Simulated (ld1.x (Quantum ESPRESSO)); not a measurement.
# A PAW potential for indium, from input to tests, part 2 of 2

Do these settings give a usable potential? It is generated, then checked for transferability, scattering, ghosts and hardness.

ld1.x (Quantum ESPRESSO) 7.5; PBE, scalar-relativistic. The steps go on from the part before.

### Step 3. Transferability test

Contents of In.test.in:

```
 &input
   title='In', zed=49., rel=1, dft='PBE', iswitch=2,
   config='[Kr] 4d10 5s2 5p1'
 /
 &test
   file_pseudo='In.UPF', nconf=8,
   configts(1)='4d10 5s2 5p1',
   configts(2)='4d10 5s2 5p0',
   configts(3)='4d10 5s1 5p0',
   configts(4)='4d10 5s0 5p0',
   configts(5)='4d10 5s0 5p3',
   configts(6)='4d10 5s1 5p1',
   configts(7)='4d10 5s1 5p2',
   configts(8)='4d10 5s2 5p0.5'
 /
```

Run with:

```
$ ld1.x < In.test.in > In.test.out
```

In.test.out, the pseudopotential blocks:

```text
     ---------------------- Testing the pseudopotential ----------------------

     In
     scalar relativistic calculation

     atomic number is 49.00   valence charge is 13.00
     dft =SLA  PW   PBX  PBC   lsd =0 sic =0 latt =0  beta=0.20 tr2=1.0E-14
     mesh =1241 r(mesh) = 100.30140 xmin = -7.00 dx = 0.01250

     n l     nl             e AE (Ry)        e PS (Ry)    De AE-PS (Ry)
     3 2     4D   1(10.00)       -1.36879       -1.36880        0.00001
     1 0     5S   1( 2.00)       -0.60349       -0.60350        0.00000
     2 1     5P   1( 1.00)       -0.18511       -0.18511        0.00000

     eps = 2.2E-15  iter =  4

     Etot =  -11763.278081 Ry,   -5881.639040 Ha, -160047.551690 eV
     Etotps =  -410.586403 Ry,    -205.293202 Ha,   -5586.312606 eV

     Ekin =     220.544259 Ry,     110.272130 Ha,    3000.657508 eV
     Encl =    -415.362322 Ry,    -207.681161 Ha,   -5651.292288 eV
     Ehrt =     103.229147 Ry,      51.614574 Ha,    1404.504096 eV
     Ecxc =    -318.997488 Ry,    -159.498744 Ha,   -4340.181922 eV
     (Ecc =     -30.287144 Ry,     -15.143572 Ha,    -412.077593 eV)

     ---------------------- End of pseudopotential test ----------------------

     ---------------------- Testing the pseudopotential ----------------------

     In
     scalar relativistic calculation

     atomic number is 49.00   valence charge is 13.00
     dft =SLA  PW   PBX  PBC   lsd =0 sic =0 latt =0  beta=0.20 tr2=1.0E-14
     mesh =1241 r(mesh) = 100.30140 xmin = -7.00 dx = 0.01250

     n l     nl             e AE (Ry)        e PS (Ry)    De AE-PS (Ry)
     3 2     4D   1(10.00)       -1.91631       -1.91965        0.00333
     1 0     5S   1( 2.00)       -1.09694       -1.09522       -0.00172
     2 1     5P   1( 0.00)       -0.61969       -0.61594       -0.00375

     eps = 8.6E-15  iter = 15

     Etot =  -11762.883901 Ry,   -5881.441951 Ha, -160042.188603 eV
     Etotps =  -410.193423 Ry,    -205.096711 Ha,   -5580.965833 eV
     dEtot_ae =       0.394180 Ry
     dEtot_ps =       0.392981 Ry,   Delta E=       0.001199 Ry

     Ekin =     219.414023 Ry,     109.707011 Ha,    2985.279861 eV
     Encl =    -407.398358 Ry,    -203.699179 Ha,   -5542.937043 eV
     Ehrt =      96.423935 Ry,      48.211968 Ha,    1311.914470 eV
     Ecxc =    -318.633022 Ry,    -159.316511 Ha,   -4335.223121 eV
     (Ecc =     -30.287144 Ry,     -15.143572 Ha,    -412.077593 eV)

     ---------------------- End of pseudopotential test ----------------------

     ---------------------- Testing the pseudopotential ----------------------

     In
     scalar relativistic calculation

     atomic number is 49.00   valence charge is 13.00
     dft =SLA  PW   PBX  PBC   lsd =0 sic =0 latt =0  beta=0.20 tr2=1.0E-14
     mesh =1241 r(mesh) = 100.30140 xmin = -7.00 dx = 0.01250

     n l     nl             e AE (Ry)        e PS (Ry)    De AE-PS (Ry)
     3 2     4D   1(10.00)       -2.68486       -2.69003        0.00517  !
     1 0     5S   1( 1.00)       -1.73982       -1.73541       -0.00441
     2 1     5P   1( 0.00)       -1.19185       -1.18203       -0.00982  !

     eps = 8.7E-15  iter = 17

     Etot =  -11761.470178 Ry,   -5880.735089 Ha, -160022.953921 eV
     Etotps =  -408.782222 Ry,    -204.391111 Ha,   -5561.765471 eV
     dEtot_ae =       1.807903 Ry
     dEtot_ps =       1.804181 Ry,   Delta E=       0.003722 Ry

     Ekin =     217.736352 Ry,     108.868176 Ha,    2962.453983 eV
     Encl =    -396.030420 Ry,    -198.015210 Ha,   -5388.268366 eV
     Ehrt =      87.598318 Ry,      43.799159 Ha,    1191.835838 eV
     Ecxc =    -318.086472 Ry,    -159.043236 Ha,   -4327.786926 eV
     (Ecc =     -30.287144 Ry,     -15.143572 Ha,    -412.077593 eV)

     ---------------------- End of pseudopotential test ----------------------

     ---------------------- Testing the pseudopotential ----------------------

     In
     scalar relativistic calculation

     atomic number is 49.00   valence charge is 13.00
     dft =SLA  PW   PBX  PBC   lsd =0 sic =0 latt =0  beta=0.20 tr2=1.0E-14
     mesh =1241 r(mesh) = 100.30140 xmin = -7.00 dx = 0.01250

     n l     nl             e AE (Ry)        e PS (Ry)    De AE-PS (Ry)
     3 2     4D   1(10.00)       -3.51966       -3.52799        0.00833  !
     1 0     5S   1( 0.00)       -2.43012       -2.41930       -0.01082  !
     2 1     5P   1( 0.00)       -1.81351       -1.79096       -0.02255  !

     eps = 4.5E-15  iter = 14

     Etot =  -11759.388675 Ry,   -5879.694338 Ha, -159994.633626 eV
     Etotps =  -406.707306 Ry,    -203.353653 Ha,   -5533.534802 eV
     dEtot_ae =       3.889406 Ry
     dEtot_ps =       3.879097 Ry,   Delta E=       0.010309 Ry

     Ekin =     215.002362 Ry,     107.501181 Ha,    2925.256164 eV
     Encl =    -382.929856 Ry,    -191.464928 Ha,   -5210.026108 eV
     Ehrt =      78.727432 Ry,      39.363716 Ha,    1071.141286 eV
     Ecxc =    -317.507245 Ry,    -158.753623 Ha,   -4319.906144 eV
     (Ecc =     -30.287144 Ry,     -15.143572 Ha,    -412.077593 eV)

     ---------------------- End of pseudopotential test ----------------------

     ---------------------- Testing the pseudopotential ----------------------

     In
     scalar relativistic calculation

     atomic number is 49.00   valence charge is 13.00
     dft =SLA  PW   PBX  PBC   lsd =0 sic =0 latt =0  beta=0.20 tr2=1.0E-14
     mesh =1241 r(mesh) = 100.30140 xmin = -7.00 dx = 0.01250

     n l     nl             e AE (Ry)        e PS (Ry)    De AE-PS (Ry)
     3 2     4D   1(10.00)       -1.59542       -1.58324       -0.01217  !
     1 0     5S   1( 0.00)       -0.73951       -0.73828       -0.00122
     2 1     5P   1( 3.00)       -0.28182       -0.28360        0.00178

     eps = 7.8E-15  iter = 21

     Etot =  -11762.399986 Ry,   -5881.199993 Ha, -160035.604596 eV
     Etotps =  -409.710661 Ry,    -204.855331 Ha,   -5574.397525 eV
     dEtot_ae =       0.878095 Ry
     dEtot_ps =       0.875742 Ry,   Delta E=       0.002353 Ry

     Ekin =     221.608283 Ry,     110.804141 Ha,    3015.134287 eV
     Encl =    -413.153333 Ry,    -206.576666 Ha,   -5621.237457 eV
     Ehrt =     100.676891 Ry,      50.338445 Ha,    1369.778878 eV
     Ecxc =    -318.842502 Ry,    -159.421251 Ha,   -4338.073233 eV
     (Ecc =     -30.287144 Ry,     -15.143572 Ha,    -412.077593 eV)

     ---------------------- End of pseudopotential test ----------------------

     ---------------------- Testing the pseudopotential ----------------------

     In
     scalar relativistic calculation

     atomic number is 49.00   valence charge is 13.00
     dft =SLA  PW   PBX  PBC   lsd =0 sic =0 latt =0  beta=0.20 tr2=1.0E-14
     mesh =1241 r(mesh) = 100.30140 xmin = -7.00 dx = 0.01250

     n l     nl             e AE (Ry)        e PS (Ry)    De AE-PS (Ry)
     3 2     4D   1(10.00)       -2.03142       -2.03134       -0.00008
     1 0     5S   1( 1.00)       -1.16920       -1.16922        0.00002
     2 1     5P   1( 1.00)       -0.67724       -0.67665       -0.00059

     eps = 9.4E-15  iter = 11

     Etot =  -11762.399329 Ry,   -5881.199664 Ha, -160035.595654 eV
     Etotps =  -409.707399 Ry,    -204.853699 Ha,   -5574.353139 eV
     dEtot_ae =       0.878752 Ry
     dEtot_ps =       0.879005 Ry,   Delta E=      -0.000252 Ry

     Ekin =     219.957726 Ry,     109.978863 Ha,    2992.677319 eV
     Encl =    -406.250875 Ry,    -203.125438 Ha,   -5527.324741 eV
     Ehrt =      95.119010 Ry,      47.559505 Ha,    1294.160055 eV
     Ecxc =    -318.533259 Ry,    -159.266630 Ha,   -4333.865772 eV
     (Ecc =     -30.287144 Ry,     -15.143572 Ha,    -412.077593 eV)

     ---------------------- End of pseudopotential test ----------------------

     ---------------------- Testing the pseudopotential ----------------------

     In
     scalar relativistic calculation

     atomic number is 49.00   valence charge is 13.00
     dft =SLA  PW   PBX  PBC   lsd =0 sic =0 latt =0  beta=0.20 tr2=1.0E-14
     mesh =1241 r(mesh) = 100.30140 xmin = -7.00 dx = 0.01250

     n l     nl             e AE (Ry)        e PS (Ry)    De AE-PS (Ry)
     3 2     4D   1(10.00)       -1.48767       -1.48276       -0.00490
     1 0     5S   1( 1.00)       -0.67620       -0.67595       -0.00025
     2 1     5P   1( 2.00)       -0.23658       -0.23748        0.00090

     eps = 2.7E-15  iter = 16

     Etot =  -11762.848787 Ry,   -5881.424393 Ha, -160041.710847 eV
     Etotps =  -410.157530 Ry,    -205.078765 Ha,   -5580.477490 eV
     dEtot_ae =       0.429294 Ry
     dEtot_ps =       0.428873 Ry,   Delta E=       0.000421 Ry

     Ekin =     220.998213 Ry,     110.499106 Ha,    3006.833862 eV
     Encl =    -414.110523 Ry,    -207.055261 Ha,   -5634.260691 eV
     Ehrt =     101.860872 Ry,      50.930436 Ha,    1385.887759 eV
     Ecxc =    -318.906092 Ry,    -159.453046 Ha,   -4338.938420 eV
     (Ecc =     -30.287144 Ry,     -15.143572 Ha,    -412.077593 eV)

     ---------------------- End of pseudopotential test ----------------------

     ---------------------- Testing the pseudopotential ----------------------

     In
     scalar relativistic calculation

     atomic number is 49.00   valence charge is 13.00
     dft =SLA  PW   PBX  PBC   lsd =0 sic =0 latt =0  beta=0.20 tr2=1.0E-14
     mesh =1241 r(mesh) = 100.30140 xmin = -7.00 dx = 0.01250

     n l     nl             e AE (Ry)        e PS (Ry)    De AE-PS (Ry)
     3 2     4D   1(10.00)       -1.62509       -1.62672        0.00163
     1 0     5S   1( 2.00)       -0.83741       -0.83706       -0.00036
     2 1     5P   1( 0.50)       -0.39025       -0.38919       -0.00106

     eps = 1.2E-15  iter = 14

     Etot =  -11763.135469 Ry,   -5881.567734 Ha, -160045.611355 eV
     Etotps =  -410.443956 Ry,    -205.221978 Ha,   -5584.374506 eV
     dEtot_ae =       0.142612 Ry
     dEtot_ps =       0.142448 Ry,   Delta E=       0.000164 Ry

     Ekin =     220.116798 Ry,     110.058399 Ha,    2994.841608 eV
     Encl =    -411.713281 Ry,    -205.856640 Ha,   -5601.644555 eV
     Ehrt =      99.981077 Ry,      49.990539 Ha,    1360.311853 eV
     Ecxc =    -318.828550 Ry,    -159.414275 Ha,   -4337.883412 eV
     (Ecc =     -30.287144 Ry,     -15.143572 Ha,    -412.077593 eV)

     ---------------------- End of pseudopotential test ----------------------
```

Excitation and ionisation energies from 4d10 5s2 5p1, with the error of the potential.

| valence configuration | charge | ΔE all-electron (eV) | error AE − PS (meV) |
| --- | --- | --- | --- |
| 4d10 5s2 5p0 | +1 | 5.363 | +16 |
| 4d10 5s1 5p0 | +2 | 24.598 | +51 |
| 4d10 5s0 5p0 | +3 | 52.918 | +140 |
| 4d10 5s0 5p3 | 0 | 11.947 | +32 |
| 4d10 5s1 5p1 | +1 | 11.956 | -3.4 |
| 4d10 5s1 5p2 | 0 | 5.841 | +5.7 |
| 4d10 5s2 5p0.5 | +0.5 | 1.940 | +2.2 |

### Step 4. Scattering by logarithmic derivatives

Taken from the files of the generation run. The phase is arctan(r·u′/u) with u = r·R, unwrapped, with energies in Ry. A pole is an energy at which the radial function vanishes at the test radius. The pseudo phase is shifted by a multiple of π to meet the all-electron one at the reference energy. Levels narrower than the energy grid can be missing from the poles. The last column is the largest difference on the grid between −1 and +1 Ry.

| channel | radius (bohr) | reference (Ry) | poles AE | poles PS | window around the reference with phases within 0.05 rad (Ry) | largest difference near zero (rad) |
| --- | --- | --- | --- | --- | --- | --- |
| s | 3.50 | -0.60 | -0.20, 3.94 | -0.20, 3.87 | the whole range | 0.000 |
| p | 3.50 | -0.19 | 0.60, 4.91 | 0.60, 4.77 | the whole range | 0.001 |
| d | 3.50 | -1.37 | -1.35, 2.04 | -1.35, 2.04 | the whole range | 0.000 |

Phases (rad) along the scan:

| E (Ry) | p AE | p PS | s AE | s PS |
| --- | --- | --- | --- | --- |
| -3.00 | 1.394 | 1.394 | 1.386 | 1.386 |
| -2.52 | 1.375 | 1.375 | 1.362 | 1.362 |
| -2.04 | 1.347 | 1.347 | 1.326 | 1.326 |
| -1.56 | 1.303 | 1.303 | 1.255 | 1.255 |
| -1.08 | 1.217 | 1.217 | 1.024 | 1.024 |
| -0.60 | 0.947 | 0.946 | -1.075 | -1.075 |
| -0.12 | -0.783 | -0.783 | -1.605 | -1.605 |
| 0.36 | -1.475 | -1.476 | -1.747 | -1.748 |
| 0.84 | -1.635 | -1.635 | -1.903 | -1.903 |
| 1.32 | -1.746 | -1.747 | -2.323 | -2.327 |
| 1.80 | -1.914 | -1.915 | -3.823 | -3.834 |
| 2.28 | -2.496 | -2.496 | -4.410 | -4.415 |
| 2.76 | -4.072 | -4.074 | -4.570 | -4.573 |
| 3.24 | -4.467 | -4.470 | -4.646 | -4.650 |
| 3.72 | -4.590 | -4.594 | -4.694 | -4.699 |
| 4.20 | -4.653 | -4.659 | -4.732 | -4.741 |
| 4.68 | -4.695 | -4.705 | -4.769 | -4.783 |

### Step 5. Cutoff and ghost test in a Bessel basis

This step uses the generator's waves and projectors in a separate script. Basis: spherical Bessel functions vanishing at 20 bohr, q² up to the cutoff; potential fixed at the reference.

All-electron valence levels (Ry): 5s -0.6035, 5p -0.1851, 4d -1.3688. The lowest levels of each channel (Ry) by cutoff; the last column sums, over occupied levels, occupation times the distance from the level at 400 Ry. A positive value at high cutoff is not a bound level.

```
cutoff (Ry)      s #1     s #2     p #1     p #2     d #1    f #1  Σ f·Δε (mRy)
          8   -0.6041  -0.0269  -0.1851   0.0238   0.0037  0.0989       13726.8
         12   -9.7542  -0.6034  -0.1851   0.0238  -0.1968  0.0989       11720.6
         18  -22.7605  -0.6035  -0.1851   0.0238  -0.6881  0.0989        6807.3
         25  -28.5358  -0.6035  -0.1851  -0.0672  -1.0528  0.0989        3160.2
         35  -31.6043  -0.6035  -2.5555  -0.1851  -1.3189  0.0989         499.6
         45  -32.2393  -0.6035  -3.5139  -0.1851  -1.3643  0.0989          45.0
         55  -32.4334  -0.6035  -3.8508  -0.1851  -1.3679  0.0989           9.3
         70  -32.4856  -0.6035  -4.0382  -0.1851  -1.3683  0.0989           5.4
         90  -32.4937  -0.6035  -4.0840  -0.1851  -1.3687  0.0989           1.0
        110  -32.4954  -0.6035  -4.0908  -0.1851  -1.3687  0.0989           0.8
        400  -32.4956  -0.6035  -4.0916  -0.1851  -1.3688  0.0989           0.0
```

The sum stays within 10 mRy from 55 Ry and within 1 mRy from 90 Ry. The sum leaves out empty levels, which can need more. Ghost test: ghost states, bound below the all-electron valence or empty levels of the same l: s at -442.1 eV, p at -55.7 eV.

### Step 6. Outcome

The summary covers parts 1 to 2.

```
                                                quantity                            value
               cutoffs for 10 and 1 mRy, occupied levels                  55 Ry and 90 Ry
                                            bound ghosts  s at -442.13 eV, p at -55.67 eV
                            largest test error (AE − PS)       +140 meV, for 4d10 5s0 5p0
largest phase difference near zero energy, channels read                        0.001 rad
         lowest eigenvalue of the overlap (Bessel basis)                        0.114 (s)
```

In words: A bound ghost (s, p) makes it unfit for use: electrons can fall into a state that the atom doesn't have. The worst unpolarised test, 4d10 5s0 5p0, is off by 140 meV on 52.9 eV; by total energies transferability rates as fair for so large an energy. That test lies far up in energy; among those under 40 eV, nearer to bonding, the largest error is 51 meV. By its cutoff, 55 Ry for the looser tolerance, it is of middling hardness. The slowest occupied level is 4d: taken alone it needs 55 Ry to come within 1 mRy, against 6 Ry or less for 5s. Near zero energy the phases of the channels with partial waves agree within 0.001 rad. All of this concerns the isolated atom, not yet a solid.

The calculation behind this needed 2.7 s on one thread of Arm Neoverse N1. The machine was shared with other jobs.
